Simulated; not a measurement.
# Ti2SiGe2: what a guessed cell relaxes into, part 3 of 4

Where does this trial cell of Ti2SiGe2 go when cell and atoms are let free?

DFT PBE, scalar-relativistic, plane waves, PAW. The steps go on from the part before.

## (4) Spin check on a coarse mesh

input.yaml

```yaml
crystal:
  lattice:
    - [4.5890591637, 0.0, 0.0]
    - [-2.2945295819, 3.9742418153, 0.0]
    - [0.0, 0.0, 6.8745798895]
  atoms:
    - { symbol: Ti, position: [0.0, 0.0, 0.6446181448], spin: 1.0 }
    - { symbol: Ti, position: [0.0, 0.0, 0.3553818552], spin: 1.0 }
    - { symbol: Si, position: [0.0, 0.0, 0.0] }
    - { symbol: Ge, position: [0.3333333333, 0.6666666667, 0.0] }
    - { symbol: Ge, position: [0.6666666667, 0.3333333333, 0.0] }
basis:
  ecutwfc: 420
kpoints:
  mp_grid: { grid: [6, 6, 4] }
hamiltonian:
  xc: pbe
scf:
  occupations: { method: gaussian, width: 0.1 }
  lower_state_search: "off"
output:
  forces: true
  stress: true
  eigenvalues: true
  populations: true
magnetization:
  spin_polarized: true
```

Command:

```sh
$ dft run input.yaml --threads 1 --pin off --max-ram 2560MiB --backend cpu --events-out ev --progress --plain --runs-dir out
```

Standard output, cut to the lines that bear on the results:

```text
[...]
SCF converged after 19 iterations
Magnetization: 0.0000 μB (28.0000 up, 28.0000 down)
Absolute magnetization: 0.0000 μB (∫|ρ↑−ρ↓|, with the PAW one-centre terms)
Spin contamination: 0.0000 ħ² per cell (⟨S²⟩ above its minimum at these occupations)
[...]
       -0.000000      -0.053519      -0.000000
        0.000000      -0.000000      -0.018227
  P = ⅓ Tr σ = -0.0418 GPa (-0.418 kbar)
--- Band table (eV; the first three rows and the last of 42) ---
[...]
--- Löwdin populations: 5 sites ---
  site symbol       q [e]    m [muB]
     0     Ti     11.5740     0.0000
     1     Ti     11.5740     0.0000
     2     Si      4.1082     0.0000
     3     Ge     14.1846     0.0000
     4     Ge     14.1846     0.0000
  spilling = 0.006687 (of n_electrons = 56.000000)
```

Wall time 21 s (1 thread of Arm Neoverse V2, shared host); peak memory 0.47 GiB.

Per atom:

```tsv
atom	Löwdin electrons
Ti1	11.57
Ti2	11.57
Si3	4.11
Ge4	14.18
Ge5	14.18
```

The Löwdin counts miss 0.37 of the 56 electrons, which the atomic orbitals do not span, so they are no charges.

The same cell is solved with trial moments on Ti. The largest site moment that stays is 0.00 μB and the cell's total 0.00 μB. The workflow keeps spin only above 0.25 μB on a site, so the next run goes without spin.

## (5) Final relaxation

The end of the coarse run is made exact in the group found at a tolerance of 0.06 Å and reduced to its primitive cell.

input.yaml

```yaml
crystal:
  lattice:
    - [4.5890591637, 0.0, 0.0]
    - [-2.2945295819, 3.9742418153, 0.0]
    - [0.0, 0.0, 6.8745798895]
  atoms:
    - { symbol: Ti, position: [0.0, 0.0, 0.6446181448] }
    - { symbol: Ti, position: [0.0, 0.0, 0.3553818552] }
    - { symbol: Si, position: [0.0, 0.0, 0.0] }
    - { symbol: Ge, position: [0.3333333333, 0.6666666667, 0.0] }
    - { symbol: Ge, position: [0.6666666667, 0.3333333333, 0.0] }
basis:
  ecutwfc: 420
kpoints:
  mp_grid: { grid: [12, 12, 6] }
hamiltonian:
  xc: pbe
scf:
  occupations: { method: gaussian, width: 0.1 }
output:
  forces: true
  stress: true
  eigenvalues: true
relax:
  adjacent_minimum: "off"
  f_tol: 0.01
  max_steps: 80
  cell: { stress_tol: 0.05 }
```

Command:

```sh
$ dft run input.yaml --threads 1 --pin off --max-ram 2560MiB --backend cpu --events-out ev --progress --plain --runs-dir out
```

Standard output:

```text
Warning: RAYON_NUM_THREADS=1 ignored (pool sized by the plan → 1); use --threads N
Engine: dft, aarch64-unknown-linux-gnu
Pseudopotentials: kind: paw
Pseudopotential: Ti, paw, valence charge 12, recommended cutoff 420 eV (normal), Ti.paw
Pseudopotential: Si, paw, valence charge 4, recommended cutoff 420 eV (normal), Si.paw
Pseudopotential: Ge, paw, valence charge 14, recommended cutoff 420 eV (normal), Ge.paw
Functional definition: PBE
  parameter kappa = 0.804
  parameter beta = 0.06672455060314922
  exchange = pbe_x(kappa = kappa, mu = beta*pi^2/3)
  correlation = pbe_c(beta = beta)
Crystal: 5 atoms, lattice volume = 125.379 Å³
Basis set: ecut = 420 eV, 2441 PW (Γ), exchange–correlation on 64×64×96 points (8 copies of the dense FFT grid, shifted against one another)
Bands: 34, of which v1, the nominal top of the filled ones, is band 28 counted from 1 (27 counted from 0)
Symmetry: 24 space group operations
Space group: P6/mmm (ITA 191), of the structure as read, at distance tolerance 5.0e-5 Å
k-points: 76 of 864
Non-local potential: Ti, projectors of the file, l = 0: 3, l = 1: 2, l = 2: 3, l = 3: 1
Non-local potential: Si, projectors of the file, l = 0: 2, l = 1: 2, l = 2: 2
Non-local potential: Ge, projectors of the file, l = 0: 2, l = 1: 2, l = 2: 3, l = 3: 1
PAW form: soft (Blöchl's): semilocal exchange-correlation on the pseudo side does not see the compensation charge
PAW one-centre angular grid: Ti, 590 points (default); XC on 64 Gauss nodes
PAW one-centre angular grid: Si, 110 points (default); XC on 64 Gauss nodes
PAW one-centre angular grid: Ge, 590 points (default); XC on 64 Gauss nodes
Initial density: superposition of atomic densities (neutral atoms: chi_scale 0, normalization atom), corrected by the library's trained network
Initial wavefunctions: pseudopotential atomic-orbital guess
Functional: x = pbe(κ = 0.804, μ = 0.2195149727645171), c = pbe(β = 0.06672455060314922)
SCF iter   1: F=—  HF=-14220.336449 eV  |F-HF|=—  |Δ(HF+E_count)|=         —  Δρ=4.42e-2  dr2=7.60e0  ethr=1.77e-3  ⟨swp⟩=5.5  Hψ=10795  notcnv=0
preconditioner: auto → Kerker (q_TF=auto, 2.385 Å⁻¹)  [metal: Δε(μ)=0.009 eV  Ē_g=5.418 eV  σ=0.100 eV  W_gap=0.05  n_scr=22 (ndim 8)  ℏωp=14.8 eV  f_vac=0.000  D(μ)=2.87/eV (n_scr^D=22)]
SCF iter   2: F=—  HF=-14219.770750 eV  |F-HF|=—  |Δ(HF+E_count)|=   5.66e-1  Δρ=2.11e-2  dr2=2.23e0  ethr=1.77e-3  ⟨swp⟩=2.4  Hψ=3785  notcnv=0  defer=70
SCF iter   3: F=—  HF=-14219.567679 eV  |F-HF|=—  |Δ(HF+E_count)|=   2.03e-1  Δρ=3.21e-3  dr2=2.00e-2  ethr=1.77e-3  ⟨swp⟩=2.9  Hψ=3779  notcnv=0  defer=70
SCF iter   4: F=—  HF=-14219.566223 eV  |F-HF|=—  |Δ(HF+E_count)|=   1.46e-3  Δρ=1.24e-3  dr2=3.30e-3  ethr=3.57e-5  ⟨swp⟩=2.4  Hψ=5060  notcnv=0  defer=44
SCF iter   5: F=—  HF=-14219.565526 eV  |F-HF|=—  |Δ(HF+E_count)|=   6.97e-4  Δρ=5.59e-4  dr2=1.38e-3  ethr=5.88e-6  ⟨swp⟩=2.0  Hψ=3890  notcnv=0  defer=44
SCF iter   6: F=—  HF=-14219.565350 eV  |F-HF|=—  |Δ(HF+E_count)|=   1.76e-4  Δρ=2.68e-4  dr2=2.26e-4  ethr=2.46e-6  ⟨swp⟩=2.0  Hψ=4018  notcnv=0  defer=44
SCF iter   7: F=—  HF=-14219.565355 eV  |F-HF|=—  |Δ(HF+E_count)|=   5.02e-6  Δρ=6.53e-5  dr2=1.07e-5  ethr=4.03e-7  ⟨swp⟩=2.0  Hψ=2856  notcnv=0  defer=44
SCF iter   8: F=—  HF=-14219.565258 eV  |F-HF|=—  |Δ(HF+E_count)|=   9.77e-5  Δρ=2.03e-5  dr2=1.08e-6  ethr=1.91e-8  ⟨swp⟩=2.0  Hψ=4540  notcnv=0  defer=44
SCF iter   9: F=-14219.565258 eV  HF=-14219.565258 eV  |F-HF|=9.73e-9  |Δ(HF+E_count)|=   1.12e-7  Δρ=4.61e-6  dr2=3.12e-8  ethr=1.79e-10  ⟨swp⟩=6.2  Hψ=9754  notcnv=0
SCF 1 converged in 9 iterations: F = -14219.565258 eV  dr2 = 3.12e-8
relax step   1: F+E_penalty+E_count = -14219.56525781 eV  Δ(F+E_penalty+E_count) = +0.000e0 eV  max|allowed force component| = 1.710e-1 eV/Å  Δτ_max = 0.0000 Å  P = +0.138 GPa  Ω = 125.379 Å³  (9 SCF iters, dr2 threshold 1.00e-7 eV, accepted)
Crystal: 5 atoms, lattice volume = 125.903 Å³
Initial density: handed on by an earlier stage of this run
Initial wavefunctions: those handed on with the density
iter 1 solved again at ethr=3.16e-6 eV; its pass at ethr=3.10e-3 eV (dr2=1.77e-3 eV) is discarded
SCF iter   1: F=—  HF=-14219.567064 eV  |F-HF|=—  |Δ(HF+E_count)|=         —  Δρ=9.46e-4  dr2=1.96e-3  ethr=3.16e-6  ⟨swp⟩=2.5  Hψ=12203  notcnv=0
preconditioner: auto → Kerker (q_TF=auto, 2.384 Å⁻¹)  [metal: Δε(μ)=0.000 eV  Ē_g=4.948 eV  σ=0.100 eV  W_gap=0.00  n_scr=22 (ndim 8)  ℏωp=14.8 eV  f_vac=0.000  D(μ)=4.17/eV (n_scr^D=34)]
SCF iter   2: F=—  HF=-14219.566894 eV  |F-HF|=—  |Δ(HF+E_count)|=   1.69e-4  Δρ=4.41e-4  dr2=4.56e-4  ethr=3.16e-6  ⟨swp⟩=1.4  Hψ=2627  notcnv=0
SCF iter   3: F=—  HF=-14219.566727 eV  |F-HF|=—  |Δ(HF+E_count)|=   1.67e-4  Δρ=6.19e-5  dr2=7.30e-6  ethr=8.14e-7  ⟨swp⟩=1.9  Hψ=2824  notcnv=0
SCF iter   4: F=—  HF=-14219.566727 eV  |F-HF|=—  |Δ(HF+E_count)|=   4.17e-7  Δρ=2.16e-5  dr2=7.64e-7  ethr=1.30e-8  ⟨swp⟩=2.0  Hψ=4101  notcnv=0
iter 5 did not close the SCF: its close was put off for the readings that it lacked (scf_convergence_deferred on its scf_iter line)
SCF iter   5: F=-14219.566727 eV  HF=-14219.566727 eV  |F-HF|=1.28e-7  |Δ(HF+E_count)|=   8.09e-8  Δρ=1.15e-5  dr2=3.96e-7  ethr=1.36e-9  ⟨swp⟩=2.0  Hψ=3651  notcnv=0
SCF iter   6: F=-14219.566727 eV  HF=-14219.566727 eV  |F-HF|=1.12e-8  |Δ(HF+E_count)|=   1.39e-8  Δρ=4.59e-6  dr2=7.33e-8  ethr=7.07e-10  ⟨swp⟩=2.3  Hψ=9183  notcnv=0
SCF 2 converged in 6 iterations: F = -14219.566727 eV  dr2 = 7.33e-8
relax step   2: F+E_penalty+E_count = -14219.56672678 eV  Δ(F+E_penalty+E_count) = -1.469e-3 eV  max|allowed force component| = 1.073e-1 eV/Å  Δτ_max = 0.0034 Å  P = -0.014 GPa  Ω = 125.903 Å³  energy of the carried Pulay correction = -7.601e-5 eV  (6 SCF iters, dr2 threshold 5.00e-7 eV, accepted)
Crystal: 5 atoms, lattice volume = 125.930 Å³
Basis set: ecut = 420 eV, 2465 PW (Γ), exchange–correlation on 64×64×96 points (8 copies of the dense FFT grid, shifted against one another)
iter 1 solved again at ethr=3.65e-5 eV; its pass at ethr=3.10e-3 eV (dr2=2.05e-2 eV) is discarded
SCF iter   1: F=—  HF=-14219.569353 eV  |F-HF|=—  |Δ(HF+E_count)|=         —  Δρ=2.52e-3  dr2=2.07e-2  ethr=3.65e-5  ⟨swp⟩=1.0  Hψ=9895  notcnv=0
preconditioner: auto → Kerker (q_TF=auto, 2.384 Å⁻¹)  [metal: Δε(μ)=0.020 eV  Ē_g=4.947 eV  σ=0.100 eV  W_gap=0.11  n_scr=22 (ndim 8)  ℏωp=14.8 eV  f_vac=0.000  D(μ)=4.21/eV (n_scr^D=34)]
SCF iter   2: F=—  HF=-14219.567886 eV  |F-HF|=—  |Δ(HF+E_count)|=   1.47e-3  Δρ=1.21e-3  dr2=5.35e-3  ethr=3.65e-5  ⟨swp⟩=1.0  Hψ=2587  notcnv=0
SCF iter   3: F=—  HF=-14219.567372 eV  |F-HF|=—  |Δ(HF+E_count)|=   5.14e-4  Δρ=1.28e-4  dr2=3.02e-5  ethr=9.56e-6  ⟨swp⟩=1.9  Hψ=2838  notcnv=0
SCF iter   4: F=—  HF=-14219.567263 eV  |F-HF|=—  |Δ(HF+E_count)|=   1.09e-4  Δρ=4.75e-5  dr2=7.46e-6  ethr=5.39e-8  ⟨swp⟩=2.0  Hψ=4139  notcnv=0
SCF iter   5: F=—  HF=-14219.567262 eV  |F-HF|=—  |Δ(HF+E_count)|=   1.26e-6  Δρ=2.61e-5  dr2=2.48e-6  ethr=1.33e-8  ⟨swp⟩=2.0  Hψ=3365  notcnv=0
SCF iter   6: F=—  HF=-14219.567261 eV  |F-HF|=—  |Δ(HF+E_count)|=   5.26e-7  Δρ=1.19e-5  dr2=5.78e-7  ethr=4.43e-9  ⟨swp⟩=2.0  Hψ=3870  notcnv=0
SCF iter   7: F=-14219.567261 eV  HF=-14219.567261 eV  |F-HF|=5.80e-9  |Δ(HF+E_count)|=   3.05e-8  Δρ=2.79e-6  dr2=2.66e-8  ethr=8.93e-10  ⟨swp⟩=4.9  Hψ=8760  notcnv=0
SCF 3 converged in 7 iterations: F = -14219.567261 eV  dr2 = 2.66e-8
relax step   3: F+E_penalty+E_count = -14219.56726130 eV  Δ(F+E_penalty+E_count) = -5.345e-4 eV  max|allowed force component| = 3.285e-2 eV/Å  Δτ_max = 0.0057 Å  P = +0.074 GPa  Ω = 125.930 Å³  energy of the carried Pulay correction = -7.994e-5 eV  (7 SCF iters, dr2 threshold 5.00e-7 eV, accepted)
Crystal: 5 atoms, lattice volume = 126.075 Å³
iter 1 solved again at ethr=3.38e-6 eV; its pass at ethr=3.10e-3 eV (dr2=1.90e-3 eV) is discarded
SCF iter   1: F=—  HF=-14219.567609 eV  |F-HF|=—  |Δ(HF+E_count)|=         —  Δρ=7.20e-4  dr2=1.88e-3  ethr=3.38e-6  ⟨swp⟩=1.0  Hψ=9851  notcnv=0
preconditioner: auto → Kerker (q_TF=auto, 2.383 Å⁻¹)  [metal: Δε(μ)=0.004 eV  Ē_g=4.961 eV  σ=0.100 eV  W_gap=0.02  n_scr=22 (ndim 8)  ℏωp=14.8 eV  f_vac=0.000  D(μ)=4.09/eV (n_scr^D=34)]
SCF iter   2: F=—  HF=-14219.567482 eV  |F-HF|=—  |Δ(HF+E_count)|=   1.27e-4  Δρ=3.45e-4  dr2=4.88e-4  ethr=3.35e-6  ⟨swp⟩=1.0  Hψ=2586  notcnv=0
SCF iter   3: F=—  HF=-14219.567435 eV  |F-HF|=—  |Δ(HF+E_count)|=   4.71e-5  Δρ=4.24e-5  dr2=4.16e-6  ethr=8.71e-7  ⟨swp⟩=1.9  Hψ=2820  notcnv=0
SCF iter   4: F=—  HF=-14219.567315 eV  |F-HF|=—  |Δ(HF+E_count)|=   1.20e-4  Δρ=2.15e-5  dr2=1.21e-6  ethr=7.43e-9  ⟨swp⟩=2.0  Hψ=4600  notcnv=0
SCF iter   5: F=—  HF=-14219.567315 eV  |F-HF|=—  |Δ(HF+E_count)|=   2.02e-7  Δρ=9.69e-6  dr2=3.13e-7  ethr=2.16e-9  ⟨swp⟩=2.0  Hψ=3357  notcnv=0
SCF iter   6: F=-14219.567315 eV  HF=-14219.567315 eV  |F-HF|=2.89e-8  |Δ(HF+E_count)|=   3.12e-8  Δρ=4.76e-6  dr2=6.41e-8  ethr=1.20e-10  ⟨swp⟩=2.6  Hψ=9488  notcnv=0
SCF 4 converged in 6 iterations: F = -14219.567315 eV  dr2 = 6.41e-8
relax step   4: F+E_penalty+E_count = -14219.56731488 eV  Δ(F+E_penalty+E_count) = -5.358e-5 eV  max|allowed force component| = 1.091e-3 eV/Å  Δτ_max = 0.0011 Å  P = -0.007 GPa  Ω = 126.075 Å³  energy of the carried Pulay correction = -1.008e-4 eV  (6 SCF iters, dr2 threshold 6.74e-8 eV, accepted)
Initial wavefunctions: pseudopotential atomic-orbital guess (no wavefunctions were taken with the density)
iter 1 solved again at ethr=4.02e-7 eV; its pass at ethr=3.10e-3 eV (dr2=2.25e-4 eV) is discarded
SCF iter   1: F=—  HF=-14219.565673 eV  |F-HF|=—  |Δ(HF+E_count)|=         —  Δρ=3.26e-4  dr2=3.13e-6  ethr=4.02e-7  ⟨swp⟩=2.9  Hψ=16644  notcnv=0
preconditioner: auto → Kerker (q_TF=auto, 2.383 Å⁻¹)  [metal: Δε(μ)=0.009 eV  Ē_g=4.956 eV  σ=0.100 eV  W_gap=0.05  n_scr=22 (ndim 8)  ℏωp=14.8 eV  f_vac=0.000  D(μ)=4.12/eV (n_scr^D=34)]
SCF iter   2: F=—  HF=-14219.566951 eV  |F-HF|=—  |Δ(HF+E_count)|=   1.28e-3  Δρ=1.65e-4  dr2=7.35e-7  ethr=5.59e-9  ⟨swp⟩=2.0  Hψ=4598  notcnv=0
SCF iter   3: F=—  HF=-14219.567404 eV  |F-HF|=—  |Δ(HF+E_count)|=   4.53e-4  Δρ=1.59e-5  dr2=5.18e-8  ethr=1.31e-9  ⟨swp⟩=2.0  Hψ=3075  notcnv=0
SCF iter   4: F=—  HF=-14219.567408 eV  |F-HF|=—  |Δ(HF+E_count)|=   4.01e-6  Δρ=2.09e-6  dr2=1.55e-8  ethr=9.26e-11  ⟨swp⟩=1.6  Hψ=2661  notcnv=0
SCF iter   5: F=—  HF=-14219.567408 eV  |F-HF|=—  |Δ(HF+E_count)|=   1.40e-8  Δρ=1.05e-6  dr2=3.98e-9  ethr=2.77e-11  ⟨swp⟩=1.9  Hψ=2770  notcnv=0
SCF iter   6: F=—  HF=-14219.567408 eV  |F-HF|=—  |Δ(HF+E_count)|=  6.37e-11  Δρ=5.97e-7  dr2=7.72e-10  ethr=7.10e-12  ⟨swp⟩=2.0  Hψ=2828  notcnv=0
SCF iter   7: F=—  HF=-14219.567408 eV  |F-HF|=—  |Δ(HF+E_count)|=  1.82e-11  Δρ=2.79e-7  dr2=1.56e-10  ethr=1.38e-12  ⟨swp⟩=2.0  Hψ=4089  notcnv=0
SCF iter   8: F=-14219.567408 eV  HF=-14219.567408 eV  |F-HF|=5.46e-12  |Δ(HF+E_count)|=  3.64e-12  Δρ=2.63e-8  dr2=1.76e-12  ethr=1.00e-12  ⟨swp⟩=4.0  Hψ=7969  notcnv=0
SCF 5 converged in 8 iterations: F = -14219.567408 eV  dr2 = 1.76e-12
relax step   5: F+E_penalty+E_count = -14219.56740811 eV  Δ(F+E_penalty+E_count) = -9.323e-5 eV  max|allowed force component| = 1.509e-3 eV/Å  Δτ_max = 0.0000 Å  P = -0.007 GPa  Ω = 126.075 Å³  stress off target by 1.14e-2 GPa  SCF on the basis re-selected at this cell (its energy is not comparable with the rows above)  (8 SCF iters)
basis re-selected at this cell: Δ(F+E_penalty+E_count) = -9.323e-5 eV, ΔP = -0.000 GPa vs the last step (what re-selecting the basis moved, of the pressure what is left beyond the Pulay correction that the steps carried, after the strain that the cell walked since its last selection, with what the two solves' SCF thresholds leave and, on support functions, any second-order correction that the steps lacked; it is no measure of the basis error at this ecutwfc). This SCF's stress stands 1.14e-2 GPa from its target on what of the cell is left free (relax.cell.stress_tol is 5.00e-2 GPa) and its largest allowed force component is 1.51e-3 eV/Å (relax.f_tol is 1.00e-2 eV/Å): within both
SCF converged after 8 iterations
Free energy (F): -14219.567408 eV
Harris-Foulkes:  -14219.567408 eV  (|F-HF|=5.46e-12)
Internal energy: -14219.546796 eV  (E = F + TS)
E sigma→0 (E₀):  -14219.557102 eV
Entropy (-TS):   -0.020612 eV (-4.122 meV/atom)
Fermi energy:    7.223425 eV
--- Per-component energies (eV) ---
  E_band       = -789.443505
  E_kinetic    = 811.760619
  E_local      = -8349.730579  (includes V_loc(G=0)·N_el)
  E_nonlocal   = 883.420751
  E_hartree    = 3624.346203
  E_xc         = -398.900128
  E_vxc        = -416.344476  (∫ρ·V_xc dr)
  E_paw        = -6646.935405  (= ΣΔE_a)
  E_vpaw       = -967.243023  (= ΣTr[D̂ρ^β])
  E_aug_tail   = 0.000863  (compensation charges beyond the density's cutoff)
  E_ewald      = -4143.509121
  E_smearing   = -0.020612  (= −TS)
  E_closure    = 0.000000  (closes the sum)
  Σ components = -14219.567408   (vs F -14219.567408, Δ=0.00e0)
--- Forces (eV/Å), atoms counted from 1 ---
  atom   1  Ti    -0.00000000     0.00000000    -0.00150934
  atom   2  Ti     0.00000000    -0.00000000     0.00150934
  atom   3  Si     0.00000000     0.00000000     0.00000000
  atom   4  Ge    -0.00000000     0.00000000     0.00000000
  atom   5  Ge     0.00000000    -0.00000000     0.00000000
  max |Σ_I F_I| component: 3.24e-17 eV/Å
--- Stress (GPa, compression-positive) ---
       -0.004819      -0.000000       0.000000
       -0.000000      -0.004819      -0.000000
        0.000000      -0.000000      -0.011396
  P = ⅓ Tr σ = -0.0070 GPa (-0.070 kbar)
--- Band table (eV; the first three rows and the last of 76) ---
  k-point 0: bands = ["-49.8876", "-48.9963", "-27.0805", "-26.1616", "-26.1616", "-25.6255", "-25.6255", "-23.9108", "-17.5627", "-17.5546", "-17.5546", "-17.5215", "-17.5215", "-17.4926", "-17.4926", "-17.4619", "-17.4619", "-17.4468", "-5.2604", "2.8342", "3.1224", "3.1737", "4.2103", "4.2103", "4.4213", "4.4213", "5.0539", "6.8967", "6.8967", "7.5995", "7.5995", "8.1641", "8.1673", "8.7959"]
  k-point 1: bands = ["-49.8876", "-48.9963", "-27.0800", "-26.1616", "-26.1616", "-25.6255", "-25.6255", "-23.9115", "-17.5627", "-17.5546", "-17.5546", "-17.5215", "-17.5215", "-17.4926", "-17.4926", "-17.4619", "-17.4619", "-17.4468", "-5.2534", "2.6626", "3.1746", "3.2148", "4.2466", "4.2466", "4.4282", "4.4282", "5.2864", "6.7325", "6.7325", "7.3297", "7.5337", "7.5337", "8.8686", "8.8686"]
  k-point 2: bands = ["-49.8876", "-48.9964", "-27.0792", "-26.1616", "-26.1616", "-25.6255", "-25.6255", "-23.9129", "-17.5627", "-17.5546", "-17.5546", "-17.5215", "-17.5215", "-17.4926", "-17.4926", "-17.4619", "-17.4619", "-17.4468", "-5.2394", "2.4126", "3.1765", "3.3875", "4.3271", "4.3271", "4.4422", "4.4422", "5.4866", "6.4427", "6.4427", "7.2429", "7.4187", "7.4187", "8.9974", "8.9974"]
  k-point 75: bands = ["-49.8875", "-48.9963", "-27.0785", "-26.1636", "-26.1636", "-25.6269", "-25.6269", "-23.9133", "-17.6305", "-17.5689", "-17.5689", "-17.5307", "-17.4922", "-17.4922", "-17.4558", "-17.4558", "-17.4535", "-17.4123", "-2.3087", "-2.3087", "-1.7645", "4.3956", "5.3686", "5.3686", "6.1643", "6.1643", "6.8504", "6.8504", "7.2193", "7.3258", "8.1094", "8.1094", "9.0038", "9.0038"]
--- Relaxed structure (4 steps of the walk, 4 accepted, 1 SCFs on fresh bases) ---
  F+E_penalty+E_count = -14219.56740811 eV   max|allowed force component| = 1.509e-3 eV/Å   (the final SCF, on the basis selected at the relaxed cell)
  cell:  # Å, volume = 126.0748 Å³
    - [4.602959912227608, 2.8955060355568893e-11, 1.035970811544865e-32]
    - [-2.3014799561388792, 3.9862802165760205, -1.8919041086793236e-33]
    - [1.5519224862940378e-32, 5.6874432026116735e-33, 6.871051106174275]
  atoms:
    - { symbol: Ti, position: [-3.7935778577196654e-35, 9.2882262792486e-36, 0.6434535672328896] }
    - { symbol: Ti, position: [6.90755373834516e-35, 2.746084291124455e-35, 0.35654643276711007] }
    - { symbol: Si, position: [-1.2268579228310536e-35, 3.3518381789426387e-35, -1.2616941717604917e-20] }
    - { symbol: Ge, position: [0.3333333333333333, 0.6666666666666666, -1.2616941717604974e-20] }
    - { symbol: Ge, position: [0.6666666666666667, 0.3333333333333333, -1.261694171760486e-20] }
```

Wall time 82 s (1 thread of Arm Neoverse V2, shared host); peak memory 0.55 GiB.

Step by step:

| step | energy from step 1 (eV/cell) | largest force component (eV/Å) | pressure (GPa) | volume (Å³) |
| --- | --- | --- | --- | --- |
| 1 | 0.0000 | 0.1710 | 0.14 | 125.38 |
| 2 | -0.0015 | 0.1073 | -0.01 | 125.90 |
| 3 | -0.0020 | 0.0328 | 0.07 | 125.93 |
| 4 | -0.0021 | 0.0011 | -0.01 | 126.07 |
| 5 | -0.0022 | 0.0015 | -0.01 | 126.07 |

Step 1 is the start. Step 5 repeats the geometry before it on a plane-wave basis chosen anew for that cell, so its energy need not be comparable with the rows above.

|  | before | after | change |
| --- | --- | --- | --- |
| a (Å) | 4.589 | 4.603 | +0.3 % |
| b (Å) | 4.589 | 4.603 | +0.3 % |
| c (Å) | 6.875 | 6.871 | -0.1 % |
| volume (Å³/atom) | 25.08 | 25.21 | +0.6 % |
| shortest distance (Å) | 1.988 | 1.971 | -0.9 % |
| space group (0.01 Å) | P6/mmm | P6/mmm | same |

Forces and stress were held to the start's 24 operations: a distortion of lower symmetry was not tested.

## (6) Changed: occupations.method cold, occupations.width 0.2, mixing.algorithm broyden, mixing.beta 0.05

Changes to input.yaml since step 5:

```diff
@@ -18,7 +18,8 @@
 scf:
-  occupations: { method: gaussian, width: 0.1 }
+  occupations: { method: cold, width: 0.2 }
+  mixing: { algorithm: broyden, beta: 0.05 }
 output:
   forces: true
+  eigenvalues: true
   stress: true
-  eigenvalues: true
 relax:
```

Command:

```sh
$ dft run input.yaml --threads 1 --pin off --max-ram 2560MiB --backend cpu --events-out ev --progress --plain --runs-dir out
```

Standard output, cut to the lines that bear on the results:

```text
Warning: RAYON_NUM_THREADS=1 ignored (pool sized by the plan → 1); use --threads N
[...]
Pseudopotentials: kind: paw
Pseudopotential: Ti, paw, valence charge 12, recommended cutoff 420 eV (normal), Ti.paw
Pseudopotential: Si, paw, valence charge 4, recommended cutoff 420 eV (normal), Si.paw
Pseudopotential: Ge, paw, valence charge 14, recommended cutoff 420 eV (normal), Ge.paw
Functional definition: PBE
[...]
Crystal: 5 atoms, lattice volume = 125.379 Å³
[...]
    - [8.509120450419013e-33, -1.406429753203972e-32, 6.871740235550806]
  atoms:
    - { symbol: Ti, position: [7.14008185601337e-35, -5.007565472193776e-35, 0.6433033079839318] }
    - { symbol: Ti, position: [4.3348632915992303e-35, -2.1807139959642552e-35, 0.35669669201606824] }
    - { symbol: Si, position: [1.1184475988580373e-35, 2.6653171061319477e-35, 1.0272254076508344e-35] }
    - { symbol: Ge, position: [0.3333333333333332, 0.6666666666666666, -1.774298431396885e-35] }
    - { symbol: Ge, position: [0.6666666666666666, 0.33333333333333326, -1.3073777915556125e-35] }
```

It took 1.9 min on 1 thread of Arm Neoverse V2, shared host; peak memory 0.53 GiB.

```tsv
run	ending	energy change	pressure (GPa)	gap (eV)	force (eV/Å)	cycles	time
step 5	converged	0	0.0	0.00	0.00	-	82 s
variant	converged	-0.3 meV/atom (σ→0)	0.0	0.00	0.00	62	1.9 min
```

Changing the smearing and mixing leaves the energy as it was (-0.3 meV/atom). Cost: 1.9 min against 82 s.

[end of part 3 of 4]
